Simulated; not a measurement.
# Ba2Hg: a trial structure relaxed, part 2 of 2

The task: take a trial cell of Ba2Hg to zero force and stress.

DFT PBE, scalar-relativistic, plane waves, PAW. The steps go on from the part before.

**4. Final relaxation**

The end of the coarse run is made exact in the group found at a tolerance of 0.06 Å and reduced to its primitive cell.

Input file input.yaml:

```yaml
crystal:
  lattice:
    - [6.6911364073, 0.0, 0.0]
    - [0.0, 6.6911364073, 0.0]
    - [0.0, 0.0, 4.1442519418]
  atoms:
    - { symbol: Ba, position: [0.0, 0.5, 0.5] }
    - { symbol: Ba, position: [0.5, 0.0, 0.5] }
    - { symbol: Hg, position: [0.5, 0.5, 0.5] }
basis:
  ecutwfc: 420
kpoints:
  mp_grid: { grid: [8, 8, 12] }
hamiltonian:
  xc: pbe
scf:
  occupations: { method: gaussian, width: 0.1 }
output:
  forces: true
  stress: true
  eigenvalues: true
relax:
  adjacent_minimum: "off"
  f_tol: 0.01
  max_steps: 80
  cell: { stress_tol: 0.05 }
```

Started as:

```console
> dft run input.yaml --threads 1 --pin off --max-ram 2048MiB --backend cpu --events-out ev --progress --plain --runs-dir out
```

The log of the run:

```text
Warning: RAYON_NUM_THREADS=1 ignored (pool sized by the plan → 1); use --threads N
Engine: dft, aarch64-unknown-linux-gnu
Pseudopotentials: kind: paw
Pseudopotential: Ba, paw, valence charge 10, recommended cutoff 420 eV (normal), Ba.paw
Pseudopotential: Hg, paw, valence charge 20, recommended cutoff 420 eV (normal), Hg.paw
Functional definition: PBE
  parameter kappa = 0.804
  parameter beta = 0.06672455060314922
  exchange = pbe_x(kappa = kappa, mu = beta*pi^2/3)
  correlation = pbe_c(beta = beta)
Crystal: 3 atoms, lattice volume = 185.544 Å³
Basis set: ecut = 420 eV, 3621 PW (Γ), exchange–correlation on 90×90×60 points (8 copies of the dense FFT grid, shifted against one another)
Bands: 24, of which v1, the nominal top of the filled ones, is band 20 counted from 1 (19 counted from 0)
Symmetry: 16 space group operations
Space group: P4/mmm (ITA 123), of the structure as read, at distance tolerance 5.7e-5 Å
k-points: 105 of 768
Non-local potential: Ba, projectors of the file, l = 0: 3, l = 1: 2, l = 2: 2, l = 3: 2
Non-local potential: Hg, projectors of the file, l = 0: 3, l = 1: 2, l = 2: 2, l = 3: 1
PAW form: soft (Blöchl's): semilocal exchange-correlation on the pseudo side does not see the compensation charge
PAW one-centre angular grid: Ba, 194 points (default); XC on 64 Gauss nodes
PAW one-centre angular grid: Hg, 590 points (default); XC on 64 Gauss nodes
Initial density: superposition of atomic densities (neutral atoms: chi_scale 0, normalization atom), corrected by the library's trained network
Initial wavefunctions: pseudopotential atomic-orbital guess
Functional: x = pbe(κ = 0.804, μ = 0.2195149727645171), c = pbe(β = 0.06672455060314922)
SCF iter   1: F=—  HF=-25712.335782 eV  |F-HF|=—  |Δ(HF+E_count)|=         —  Δρ=3.22e-3  dr2=7.85e-2  ethr=1.77e-3  ⟨swp⟩=6.9  Hψ=12807  notcnv=0
preconditioner: auto → Kerker (q_TF=auto, 2.113 Å⁻¹)  [metal: Δε(μ)=0.004 eV  Ē_g=5.903 eV  σ=0.100 eV  W_gap=0.02  n_scr=38 (ndim 8)  ℏωp=10.9 eV  f_vac=0.000  D(μ)=4.49/eV (n_scr^D=30)]
SCF iter   2: F=—  HF=-25712.330322 eV  |F-HF|=—  |Δ(HF+E_count)|=   5.46e-3  Δρ=2.12e-3  dr2=4.22e-2  ethr=1.96e-4  ⟨swp⟩=2.0  Hψ=3631  notcnv=0
SCF iter   3: F=—  HF=-25712.323864 eV  |F-HF|=—  |Δ(HF+E_count)|=   6.46e-3  Δρ=5.44e-4  dr2=1.95e-3  ethr=1.05e-4  ⟨swp⟩=2.0  Hψ=3521  notcnv=0
SCF iter   4: F=—  HF=-25712.323580 eV  |F-HF|=—  |Δ(HF+E_count)|=   2.84e-4  Δρ=2.81e-4  dr2=4.06e-4  ethr=4.88e-6  ⟨swp⟩=2.2  Hψ=4515  notcnv=0
SCF iter   5: F=—  HF=-25712.323573 eV  |F-HF|=—  |Δ(HF+E_count)|=   7.17e-6  Δρ=8.55e-5  dr2=2.46e-5  ethr=1.02e-6  ⟨swp⟩=2.6  Hψ=4018  notcnv=0
SCF iter   6: F=—  HF=-25712.323597 eV  |F-HF|=—  |Δ(HF+E_count)|=   2.33e-5  Δρ=3.43e-5  dr2=3.52e-6  ethr=6.15e-8  ⟨swp⟩=2.0  Hψ=4209  notcnv=0
SCF iter   7: F=—  HF=-25712.323599 eV  |F-HF|=—  |Δ(HF+E_count)|=   2.76e-6  Δρ=8.18e-6  dr2=1.76e-7  ethr=8.80e-9  ⟨swp⟩=2.0  Hψ=3988  notcnv=0
SCF iter   8: F=-25712.323599 eV  HF=-25712.323599 eV  |F-HF|=6.00e-9  |Δ(HF+E_count)|=   1.77e-7  Δρ=1.68e-6  dr2=8.71e-9  ethr=2.50e-10  ⟨swp⟩=7.4  Hψ=13902  notcnv=0
SCF 1 converged in 8 iterations: F = -25712.323599 eV  dr2 = 8.71e-9
relax step   1: F+E_penalty+E_count = -25712.32359946 eV  Δ(F+E_penalty+E_count) = +0.000e0 eV  max|allowed force component| = 3.029e-28 eV/Å  Δτ_max = 0.0000 Å  P = -0.086 GPa  Ω = 185.544 Å³  (8 SCF iters, dr2 threshold 1.00e-7 eV, accepted)
Crystal: 3 atoms, lattice volume = 185.641 Å³
Basis set: ecut = 420 eV, 3597 PW (Γ), exchange–correlation on 90×90×60 points (8 copies of the dense FFT grid, shifted against one another)
Initial density: handed on by an earlier stage of this run
Initial wavefunctions: those handed on with the density
iter 1 solved again at ethr=4.74e-6 eV; its pass at ethr=3.10e-3 eV (dr2=1.89e-3 eV) is discarded
SCF iter   1: F=—  HF=-25712.330769 eV  |F-HF|=—  |Δ(HF+E_count)|=         —  Δρ=5.60e-4  dr2=1.86e-3  ethr=4.74e-6  ⟨swp⟩=2.5  Hψ=16007  notcnv=0
preconditioner: auto → Kerker (q_TF=auto, 2.112 Å⁻¹)  [metal: Δε(μ)=0.010 eV  Ē_g=5.959 eV  σ=0.100 eV  W_gap=0.06  n_scr=38 (ndim 8)  ℏωp=10.9 eV  f_vac=0.000  D(μ)=4.56/eV (n_scr^D=30)]
SCF iter   2: F=—  HF=-25712.330524 eV  |F-HF|=—  |Δ(HF+E_count)|=   2.45e-4  Δρ=3.54e-4  dr2=8.01e-4  ethr=4.66e-6  ⟨swp⟩=1.1  Hψ=2527  notcnv=0
SCF iter   3: F=—  HF=-25712.330353 eV  |F-HF|=—  |Δ(HF+E_count)|=   1.72e-4  Δρ=5.40e-5  dr2=7.26e-6  ethr=2.00e-6  ⟨swp⟩=2.2  Hψ=3909  notcnv=0
SCF iter   4: F=—  HF=-25712.330360 eV  |F-HF|=—  |Δ(HF+E_count)|=   7.13e-6  Δρ=2.05e-5  dr2=2.14e-6  ethr=1.81e-8  ⟨swp⟩=2.2  Hψ=4654  notcnv=0
SCF iter   5: F=-25712.330360 eV  HF=-25712.330360 eV  |F-HF|=2.83e-8  |Δ(HF+E_count)|=   2.96e-7  Δρ=7.46e-6  dr2=2.27e-7  ethr=7.50e-10  ⟨swp⟩=5.9  Hψ=14441  notcnv=0
SCF 2 converged in 5 iterations: F = -25712.330360 eV  dr2 = 2.27e-7
relax step   2: F+E_penalty+E_count = -25712.33035992 eV  Δ(F+E_penalty+E_count) = -6.760e-3 eV  max|allowed force component| = 3.155e-30 eV/Å  Δτ_max = 0.0000 Å  P = -0.013 GPa  Ω = 185.641 Å³  energy of the carried Pulay correction = +1.101e-6 eV  (5 SCF iters, dr2 threshold 3.00e-7 eV, accepted)
Crystal: 3 atoms, lattice volume = 186.988 Å³
Basis set: ecut = 420 eV, 3623 PW (Γ), exchange–correlation on 90×90×60 points (8 copies of the dense FFT grid, shifted against one another)
iter 1 solved again at ethr=1.94e-5 eV; its pass at ethr=3.10e-3 eV (dr2=7.75e-3 eV) is discarded
SCF iter   1: F=—  HF=-25712.336851 eV  |F-HF|=—  |Δ(HF+E_count)|=         —  Δρ=1.02e-3  dr2=8.02e-3  ethr=1.94e-5  ⟨swp⟩=2.2  Hψ=15769  notcnv=0
preconditioner: auto → Kerker (q_TF=auto, 2.110 Å⁻¹)  [metal: Δε(μ)=0.003 eV  Ē_g=6.023 eV  σ=0.100 eV  W_gap=0.02  n_scr=30 (ndim 8)  ℏωp=10.9 eV  f_vac=0.000  D(μ)=4.58/eV (n_scr^D=30)]
SCF iter   2: F=—  HF=-25712.335721 eV  |F-HF|=—  |Δ(HF+E_count)|=   1.13e-3  Δρ=6.38e-4  dr2=3.26e-3  ethr=1.94e-5  ⟨swp⟩=1.5  Hψ=2701  notcnv=0
SCF iter   3: F=—  HF=-25712.334978 eV  |F-HF|=—  |Δ(HF+E_count)|=   7.43e-4  Δρ=9.27e-5  dr2=3.37e-5  ethr=8.16e-6  ⟨swp⟩=2.0  Hψ=3475  notcnv=0
SCF iter   4: F=—  HF=-25712.334993 eV  |F-HF|=—  |Δ(HF+E_count)|=   1.56e-5  Δρ=4.81e-5  dr2=1.06e-5  ethr=8.43e-8  ⟨swp⟩=2.3  Hψ=4485  notcnv=0
SCF iter   5: F=—  HF=-25712.334995 eV  |F-HF|=—  |Δ(HF+E_count)|=   1.56e-6  Δρ=2.77e-5  dr2=2.08e-6  ethr=2.64e-8  ⟨swp⟩=2.2  Hψ=4361  notcnv=0
SCF iter   6: F=-25712.334995 eV  HF=-25712.334995 eV  |F-HF|=3.22e-8  |Δ(HF+E_count)|=   2.24e-7  Δρ=5.85e-6  dr2=2.14e-7  ethr=6.50e-10  ⟨swp⟩=6.4  Hψ=15045  notcnv=0
SCF 3 converged in 6 iterations: F = -25712.334995 eV  dr2 = 2.14e-7
relax step   3: F+E_penalty+E_count = -25712.33499475 eV  Δ(F+E_penalty+E_count) = -4.635e-3 eV  max|allowed force component| = 7.573e-29 eV/Å  Δτ_max = 0.0000 Å  P = +0.055 GPa  Ω = 186.988 Å³  energy of the carried Pulay correction = -5.185e-5 eV  (6 SCF iters, dr2 threshold 2.60e-7 eV, accepted)
Crystal: 3 atoms, lattice volume = 188.292 Å³
Basis set: ecut = 420 eV, 3655 PW (Γ), exchange–correlation on 90×90×60 points (8 copies of the dense FFT grid, shifted against one another)
iter 1 solved again at ethr=2.61e-6 eV; its pass at ethr=3.10e-3 eV (dr2=1.04e-3 eV) is discarded
SCF iter   1: F=—  HF=-25712.335562 eV  |F-HF|=—  |Δ(HF+E_count)|=         —  Δρ=3.89e-4  dr2=1.36e-3  ethr=2.61e-6  ⟨swp⟩=2.2  Hψ=14072  notcnv=0
preconditioner: auto → Kerker (q_TF=auto, 2.107 Å⁻¹)  [metal: Δε(μ)=0.006 eV  Ē_g=5.999 eV  σ=0.100 eV  W_gap=0.03  n_scr=30 (ndim 8)  ℏωp=10.8 eV  f_vac=0.000  D(μ)=4.53/eV (n_scr^D=30)]
SCF iter   2: F=—  HF=-25712.335335 eV  |F-HF|=—  |Δ(HF+E_count)|=   2.27e-4  Δρ=2.03e-4  dr2=4.17e-4  ethr=2.61e-6  ⟨swp⟩=2.4  Hψ=4291  notcnv=0
SCF iter   3: F=—  HF=-25712.335238 eV  |F-HF|=—  |Δ(HF+E_count)|=   9.70e-5  Δρ=5.12e-5  dr2=2.30e-5  ethr=1.04e-6  ⟨swp⟩=2.0  Hψ=3285  notcnv=0
SCF iter   4: F=—  HF=-25712.335237 eV  |F-HF|=—  |Δ(HF+E_count)|=   9.51e-7  Δρ=2.12e-5  dr2=2.06e-6  ethr=5.75e-8  ⟨swp⟩=2.1  Hψ=4480  notcnv=0
SCF iter   5: F=—  HF=-25712.335239 eV  |F-HF|=—  |Δ(HF+E_count)|=   2.64e-6  Δρ=9.49e-6  dr2=2.82e-7  ethr=5.15e-9  ⟨swp⟩=2.0  Hψ=4367  notcnv=0
SCF iter   6: F=—  HF=-25712.335239 eV  |F-HF|=—  |Δ(HF+E_count)|=   1.20e-8  Δρ=2.36e-6  dr2=2.30e-8  ethr=7.06e-10  ⟨swp⟩=2.0  Hψ=4595  notcnv=0
SCF iter   7: F=-25712.335239 eV  HF=-25712.335239 eV  |F-HF|=2.33e-10  |Δ(HF+E_count)|=   2.22e-9  Δρ=7.48e-7  dr2=3.05e-9  ethr=3.12e-11  ⟨swp⟩=6.4  Hψ=11368  notcnv=0
SCF 4 converged in 7 iterations: F = -25712.335239 eV  dr2 = 3.05e-9
relax step   4: F+E_penalty+E_count = -25712.33523925 eV  Δ(F+E_penalty+E_count) = -2.445e-4 eV  max|allowed force component| = 4.839e-29 eV/Å  Δτ_max = 0.0000 Å  P = +0.010 GPa  Ω = 188.292 Å³  energy of the carried Pulay correction = -1.104e-4 eV  (7 SCF iters, dr2 threshold 1.25e-8 eV, accepted)
Initial wavefunctions: pseudopotential atomic-orbital guess (no wavefunctions were taken with the density)
iter 1 solved again at ethr=4.39e-7 eV; its pass at ethr=3.10e-3 eV (dr2=1.76e-4 eV) is discarded
SCF iter   1: F=—  HF=-25712.334889 eV  |F-HF|=—  |Δ(HF+E_count)|=         —  Δρ=1.05e-4  dr2=5.94e-7  ethr=4.39e-7  ⟨swp⟩=3.5  Hψ=20751  notcnv=0
preconditioner: auto → Kerker (q_TF=auto, 2.107 Å⁻¹)  [metal: Δε(μ)=0.004 eV  Ē_g=5.966 eV  σ=0.100 eV  W_gap=0.02  n_scr=30 (ndim 8)  ℏωp=10.8 eV  f_vac=0.000  D(μ)=4.51/eV (n_scr^D=30)]
SCF iter   2: F=—  HF=-25712.335221 eV  |F-HF|=—  |Δ(HF+E_count)|=   3.32e-4  Δρ=5.31e-5  dr2=1.44e-7  ethr=1.48e-9  ⟨swp⟩=2.7  Hψ=4968  notcnv=0
SCF iter   3: F=—  HF=-25712.335331 eV  |F-HF|=—  |Δ(HF+E_count)|=   1.11e-4  Δρ=2.01e-6  dr2=1.24e-9  ethr=3.60e-10  ⟨swp⟩=2.1  Hψ=3554  notcnv=0
SCF iter   4: F=—  HF=-25712.335332 eV  |F-HF|=—  |Δ(HF+E_count)|=   1.38e-7  Δρ=2.73e-7  dr2=4.09e-10  ethr=3.11e-12  ⟨swp⟩=2.1  Hψ=4683  notcnv=0
SCF iter   5: F=—  HF=-25712.335332 eV  |F-HF|=—  |Δ(HF+E_count)|=  1.31e-10  Δρ=1.30e-7  dr2=6.70e-11  ethr=1.02e-12  ⟨swp⟩=2.0  Hψ=3395  notcnv=0
SCF iter   6: F=-25712.335332 eV  HF=-25712.335332 eV  |F-HF|=7.28e-12  |Δ(HF+E_count)|=    0.00e0  Δρ=5.05e-8  dr2=9.55e-12  ethr=1.00e-12  ⟨swp⟩=6.8  Hψ=14289  notcnv=0
SCF 5 converged in 6 iterations: F = -25712.335332 eV  dr2 = 9.55e-12
relax step   5: F+E_penalty+E_count = -25712.33533161 eV  Δ(F+E_penalty+E_count) = -9.236e-5 eV  max|allowed force component| = 5.128e-30 eV/Å  Δτ_max = 0.0000 Å  P = +0.010 GPa  Ω = 188.292 Å³  stress off target by 1.13e-2 GPa  SCF on the basis re-selected at this cell (its energy is not comparable with the rows above)  (6 SCF iters)
basis re-selected at this cell: Δ(F+E_penalty+E_count) = -9.236e-5 eV, ΔP = -0.001 GPa vs the last step (what re-selecting the basis moved, of the pressure what is left beyond the Pulay correction that the steps carried, after the strain that the cell walked since its last selection, with what the two solves' SCF thresholds leave and, on support functions, any second-order correction that the steps lacked; it is no measure of the basis error at this ecutwfc). This SCF's stress stands 1.13e-2 GPa from its target on what of the cell is left free (relax.cell.stress_tol is 5.00e-2 GPa) and its largest allowed force component is 5.13e-30 eV/Å (relax.f_tol is 1.00e-2 eV/Å): within both
SCF converged after 6 iterations
Free energy (F): -25712.335332 eV
Harris-Foulkes:  -25712.335332 eV  (|F-HF|=7.28e-12)
Internal energy: -25712.312776 eV  (E = F + TS)
E sigma→0 (E₀):  -25712.324054 eV
Entropy (-TS):   -0.022556 eV (-7.519 meV/atom)
Fermi energy:    5.355872 eV
--- Per-component energies (eV) ---
  E_band       = -774.356397
  E_kinetic    = 937.179155
  E_local      = -5625.440032  (includes V_loc(G=0)·N_el)
  E_nonlocal   = 184.882236
  E_hartree    = 2386.327206
  E_xc         = -553.546850
  E_vxc        = -529.413756  (∫ρ·V_xc dr)
  E_paw        = -20396.141565  (= ΣΔE_a)
  E_vpaw       = -514.219491  (= ΣTr[D̂ρ^β])
  E_aug_tail   = 0.000919  (compensation charges beyond the density's cutoff)
  E_ewald      = -2645.573844
  E_smearing   = -0.022556  (= −TS)
  E_closure    = 0.000000  (closes the sum)
  Σ components = -25712.335332   (vs F -25712.335332, Δ=0.00e0)
--- Forces (eV/Å), atoms counted from 1 ---
  atom   1  Ba    -0.00000000     0.00000000     0.00000000
  atom   2  Ba    -0.00000000    -0.00000000     0.00000000
  atom   3  Hg    -0.00000000    -0.00000000     0.00000000
  max |Σ_I F_I| component: 1.03e-29 eV/Å
--- Stress (GPa, compression-positive) ---
        0.008976       0.000000      -0.000000
        0.000000       0.008976       0.000000
       -0.000000       0.000000       0.011327
  P = ⅓ Tr σ = 0.0098 GPa (0.098 kbar)
--- Band table (eV; the first three rows and the last of 105) ---
  k-point 0: bands = ["-110.0424", "-58.5185", "-58.5185", "-58.3620", "-23.9418", "-23.9274", "-9.1863", "-9.1863", "-9.0402", "-9.0402", "-8.9725", "-8.9495", "-2.1768", "-2.0487", "-1.8807", "-1.7659", "-1.7659", "-0.0362", "3.9469", "5.5129", "5.6154", "5.9272", "6.2123", "6.2123"]
  k-point 1: bands = ["-110.0424", "-58.5185", "-58.5185", "-58.3620", "-23.9403", "-23.9259", "-9.1836", "-9.1836", "-9.0379", "-9.0379", "-8.9972", "-8.9730", "-2.1762", "-2.0479", "-1.8750", "-1.7712", "-1.7712", "0.0098", "4.0189", "5.6641", "5.6832", "5.9566", "6.1939", "6.1939"]
  k-point 2: bands = ["-110.0424", "-58.5185", "-58.5185", "-58.3620", "-23.9361", "-23.9219", "-9.1759", "-9.1759", "-9.0635", "-9.0366", "-9.0316", "-9.0316", "-2.1746", "-2.0456", "-1.8600", "-1.7855", "-1.7855", "0.1422", "4.2181", "5.8448", "6.0408", "6.1067", "6.1282", "6.1282"]
  k-point 104: bands = ["-110.0424", "-58.5185", "-58.5185", "-58.3622", "-23.9112", "-23.9112", "-9.3050", "-9.3050", "-9.2133", "-9.1747", "-9.0218", "-9.0175", "-1.9879", "-1.9183", "-1.8144", "-1.8144", "-1.6286", "1.8165", "4.1718", "4.8896", "4.8896", "5.0270", "7.1644", "7.1644"]
--- Relaxed structure (4 steps of the walk, 4 accepted, 1 SCFs on fresh bases) ---
  F+E_penalty+E_count = -25712.33533161 eV   max|allowed force component| = 5.128e-30 eV/Å   (the final SCF, on the basis selected at the relaxed cell)
  cell:  # Å, volume = 188.2916 Å³
    - [6.636426913902264, -4.942421634339628e-34, -2.0899424658715507e-33]
    - [-4.942421634339628e-34, 6.636426913902264, 4.236361400862539e-34]
    - [-1.2594492513173403e-33, 2.6238515990403406e-34, 4.275258838414842]
  atoms:
    - { symbol: Ba, position: [5.340651585881719e-36, 0.5, 0.5000000000000001] }
    - { symbol: Ba, position: [0.5, -2.3686258261594629e-35, 0.5000000000000001] }
    - { symbol: Hg, position: [0.5, 0.5, 0.5000000000000001] }
```

It took 2.1 min on 1 thread of Arm Neoverse V2, shared host; peak memory 0.65 GiB.

Step by step:

| step | E - E(step 1) (eV/cell) | largest force component (eV/Å) | pressure (GPa) | volume (Å³) |
| --- | --- | --- | --- | --- |
| 1 | 0.0000 | 0.0000 | -0.09 | 185.54 |
| 2 | -0.0068 | 0.0000 | -0.01 | 185.64 |
| 3 | -0.0114 | 0.0000 | 0.05 | 186.99 |
| 4 | -0.0116 | 0.0000 | 0.01 | 188.29 |
| 5 | -0.0117 | 0.0000 | 0.01 | 188.29 |

Step 1 is the start. Step 5 repeats the geometry before it on a plane-wave basis chosen anew for that cell, so its energy need not be comparable with the rows above.

|  | before | after | change |
| --- | --- | --- | --- |
| a (Å) | 6.691 | 6.636 | -0.8 % |
| b (Å) | 6.691 | 6.636 | -0.8 % |
| c (Å) | 4.144 | 4.275 | +3.2 % |
| volume (Å³/atom) | 61.85 | 62.76 | +1.5 % |
| shortest distance (Å) | 3.346 | 3.318 | -0.8 % |
| space group (0.01 Å) | P4/mmm | P4/mmm | same |

The run keeps the 16 symmetry operations of the start, so it could not have lowered the symmetry.

**5. Summary of results**

This closing draws on all 2 parts. Changes of volume or cell count from the first structure of part 1.

```
                              quantity                                                                      value
symmetry at the end (tolerance 0.05 Å)                                               space group P4/mmm (No. 123)
                     conventional cell  a = 6.636 Å, b = 6.636 Å, c = 4.275 Å, α = 90.00°, β = 90.00°, γ = 90.00°
                                volume                                                              62.76 Å³/atom
              energy over the elements                                                              +0.07 eV/atom
                       gap on the mesh                                                               none (metal)
```

The space group P4/mmm (No. 123) is kept, and the volume per atom grows by 35.6 % from the first guess. The formation energy is positive, so the separate elements lie lower. No finished test with a distortion of lower symmetry is shown, so the end may be a saddle point. Spin-orbit coupling is left out for Hg.
